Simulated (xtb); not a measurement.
# GFN1-xTB run of C3H6GaNS (GaMe2(NCS))

Aim: the energy change on altering one bond length of C3H6GaNS (GaMe2(NCS)) at GFN1-xTB, from 2 runs. 

Program for the calculation: xtb 6.7.1.

18 further runs of the same task are left out: 18 set aside as unsound or not needed.

### Step 1. The system as given

C3H6GaNS: 12 atoms, total charge 0, spin state singlet. As SMILES, `[CH3][Ga]([CH3])[N]=C=S`. Geometry: a GFN2-xTB relaxation, a rough one for these elements and not checked as a minimum.

Bond lengths: Ga1–C2 2.036 Å, Ga1–C6 2.035 Å, Ga1–N10 1.869 Å, N10–C11 1.195 Å, C11–S12 1.558 Å, C2–H3 1.092 Å, C2–H4 1.092 Å, C2–H5 1.093 Å, C6–H7 1.092 Å, C6–H8 1.092 Å, C6–H9 1.092 Å. Some angles: C2–Ga1–C6 138.0°, C2–Ga1–N10 111.0°, C6–Ga1–N10 111.0°, Ga1–N10–C11 179.7°, N10–C11–S12 180.0°, Ga1–C2–H3 110.9°, Ga1–C2–H4 111.2°, Ga1–C2–H5 109.0°, Ga1–C6–H7 110.9°, Ga1–C6–H8 111.1°.

### Step 2. Energy and gradient at GFN1-xTB

Input file .CHRG:

```
0
```

Input file .UHF:

```
0
```

Input file struc.xyz:

```xyz
12

Ga     0.12224000     0.21142000    -0.00232000
C      2.13074000    -0.11944000    -0.01465000
H      2.58755000     0.22503000     0.91598000
H      2.61204000     0.40871000    -0.84052000
H      2.31412000    -1.19124000    -0.12126000
C     -1.14921000     1.80089000     0.00012000
H     -1.06156000     2.37162000    -0.92704000
H     -0.93328000     2.47552000     0.83120000
H     -2.17458000     1.43626000     0.09438000
N     -0.82234000    -1.40118000     0.01213000
C     -1.42168000    -2.43489000     0.02070000
S     -2.20404000    -3.78271000     0.03128000
```

Launch:

```sh
xtb struc.xyz --gfn1 --json --grad -P 1 > out.txt
```

The program printed:

```text
* xtb version 6.7.1
[...]
[WARNING] Please study the warnings concerning your input carefully
-1- prog_main_parseArguments: The use of '--gfn1' is discouraged, please use '--gfn 1' next time
########################################################################
[...]
          :  # basis functions                  48          :
[...]
          :  # electrons                        32          :
[...]
          :  Hamiltonian                  GFN1-xTB          :
[...]
          :  net charge                          0          :
          :  unpaired electrons                  0          :
[...]
   *** convergence criteria satisfied after 11 iterations ***
[...]
         ::                     SUMMARY                     ::
         :::::::::::::::::::::::::::::::::::::::::::::::::::::
         :: total energy             -17.745210448765 Eh    ::
         :: gradient norm              0.023835327177 Eh/a0 ::
         :: HOMO-LUMO gap              4.223249692998 eV    ::
         ::.................................................::
         :: SCC energy               -17.969926212566 Eh    ::
         :: -> electrostatic           0.030250857511 Eh    ::
         :: repulsion energy           0.228764857223 Eh    ::
         :: dispersion energy         -0.004049093421 Eh    ::
         :: halogen bond corr.         0.000000000000 Eh    ::
         :: add. restraining           0.000000000000 Eh    ::
         :: total charge              -0.000000000000 e     ::
         :::::::::::::::::::::::::::::::::::::::::::::::::::::
[...]
        16        2.0000           -0.3781992             -10.2913 (HOMO)
        17                         -0.2229976              -6.0681 (LUMO)
[...]
     #   Z sym  total        # sym  WBO       # sym  WBO       # sym  WBO
 ---------------------------------------------------------------------------
     1  31 Ga   3.008 --     6 C    0.893     2 C    0.893    10 N    0.828
     2   6 C    3.955 --     5 H    0.950     4 H    0.948     3 H    0.946
                             1 Ga   0.893     6 C    0.157
     3   1 H    1.000 --     2 C    0.946
     4   1 H    1.000 --     2 C    0.948
     5   1 H    1.000 --     2 C    0.950
     6   6 C    3.955 --     9 H    0.950     8 H    0.948     7 H    0.946
                             1 Ga   0.893     2 C    0.157
     7   1 H    1.000 --     6 C    0.946
     8   1 H    1.000 --     6 C    0.948
     9   1 H    1.000 --     6 C    0.950
    10   7 N    3.375 --    11 C    2.059     1 Ga   0.828    12 S    0.396
    11   6 C    3.946 --    10 N    2.059    12 S    1.777
[...]
          | TOTAL ENERGY              -17.745210448765 Eh   |
          | GRADIENT NORM               0.023835327177 Eh/α |
          | HOMO-LUMO GAP               4.223249692998 eV   |
           -------------------------------------------------
[...]
```

Standard error:

```text
normal termination of xtb
```

It took 0.038 s on 1 thread of AMD EPYC 9R45 (Zen 5), shared host.

### Step 3. The distorted shape at the same level

Input file start.xyz:

```xyz
12
C3H6GaNS
Ga    -0.48032     0.31068     0.00138
C      2.13074    -0.11944    -0.01465
H      2.58755     0.22503     0.91598
H      2.61204     0.40871    -0.84052
H      2.31412    -1.19124    -0.12126
C     -1.75177     1.90015     0.00382
H     -1.66412     2.47088    -0.92334
H     -1.53584     2.57478     0.83490
H     -2.77714     1.53552     0.09808
N     -1.42490    -1.30192     0.01583
C     -2.02424    -2.33563     0.02440
S     -2.80660    -3.68345     0.03498
```

Launch:

```sh
xtb start.xyz --uhf 0 --grad --gfn 1 --json -P 1 > run.log 2> xtb.err
```

The program printed:

```text
* xtb version 6.7.1
[...]
          :  # basis functions                  48          :
[...]
          :  # electrons                        32          :
[...]
          :  Hamiltonian                  GFN1-xTB          :
[...]
          :  net charge                          0          :
          :  unpaired electrons                  0          :
[...]
   *** convergence criteria satisfied after 11 iterations ***
[...]
         ::                     SUMMARY                     ::
         :::::::::::::::::::::::::::::::::::::::::::::::::::::
         :: total energy             -17.703861510694 Eh    ::
         :: gradient norm              0.061655653958 Eh/a0 ::
         :: HOMO-LUMO gap              2.432774336976 eV    ::
         ::.................................................::
         :: SCC energy               -17.922543170126 Eh    ::
         :: -> electrostatic           0.028913074575 Eh    ::
         :: repulsion energy           0.222746345559 Eh    ::
         :: dispersion energy         -0.004064686128 Eh    ::
         :: halogen bond corr.         0.000000000000 Eh    ::
         :: add. restraining           0.000000000000 Eh    ::
         :: total charge              -0.000000000000 e     ::
         :::::::::::::::::::::::::::::::::::::::::::::::::::::
[...]
        16        2.0000           -0.3828730             -10.4185 (HOMO)
        17                         -0.2934702              -7.9857 (LUMO)
[...]
     #   Z sym  total        # sym  WBO       # sym  WBO       # sym  WBO
 ---------------------------------------------------------------------------
     1  31 Ga   2.819 --     6 C    0.857    10 N    0.839     2 C    0.775
     2   6 C    3.948 --     4 H    0.969     5 H    0.968     3 H    0.968
                             1 Ga   0.775     6 C    0.196
     3   1 H    1.006 --     2 C    0.968
     4   1 H    1.006 --     2 C    0.969
     5   1 H    1.005 --     2 C    0.968
     6   6 C    3.978 --     8 H    0.953     7 H    0.952     9 H    0.948
                             1 Ga   0.857     2 C    0.196
     7   1 H    1.001 --     6 C    0.952
     8   1 H    1.002 --     6 C    0.953
     9   1 H    0.999 --     6 C    0.948
    10   7 N    3.381 --    11 C    2.049     1 Ga   0.839    12 S    0.389
    11   6 C    3.944 --    10 N    2.049    12 S    1.783
[...]
          | TOTAL ENERGY              -17.703861510694 Eh   |
          | GRADIENT NORM               0.061655653958 Eh/α |
          | HOMO-LUMO GAP               2.432774336976 eV   |
           -------------------------------------------------
[...]
```

Standard error:

```text
normal termination of xtb
```

Run time: 0.036 s. Hardware: 1 thread of AMD EPYC 9R45 (Zen 5), shared host.

### Step 4. Results

At GFN1-xTB:

```
                                                          quantity          value
                                         first shape: total energy   -17.74521 Eh
                                        first shape: dipole moment         4.54 D
                                          first shape: HOMO energy      -10.29 eV
                                          first shape: LUMO energy       -6.07 eV
                                        first shape: HOMO–LUMO gap        4.22 eV
                                    first shape: dispersion energy  -10.63 kJ/mol
                             first shape: largest force on an atom     0.630 eV/Å
                                     distorted shape: total energy   -17.70386 Eh
                                    distorted shape: dipole moment         4.28 D
                                      distorted shape: HOMO energy      -10.42 eV
                                      distorted shape: LUMO energy       -7.99 eV
                                    distorted shape: HOMO–LUMO gap        2.43 eV
                                distorted shape: dispersion energy  -10.67 kJ/mol
                         distorted shape: largest force on an atom     2.524 eV/Å
energy change with the Ga1–C2 bond stretched from 2.036 to 2.646 Å       1.125 eV
```

With the Ga1–C2 bond stretched from 2.036 to 2.646 Å the energy rises by 1.13 eV (26 kcal/mol). The first shape isn't relaxed at this level, so the change isn't measured from a minimum. The largest force (first shape) is 0.63 eV/Å: the shape isn't a stationary point for this species at this level.
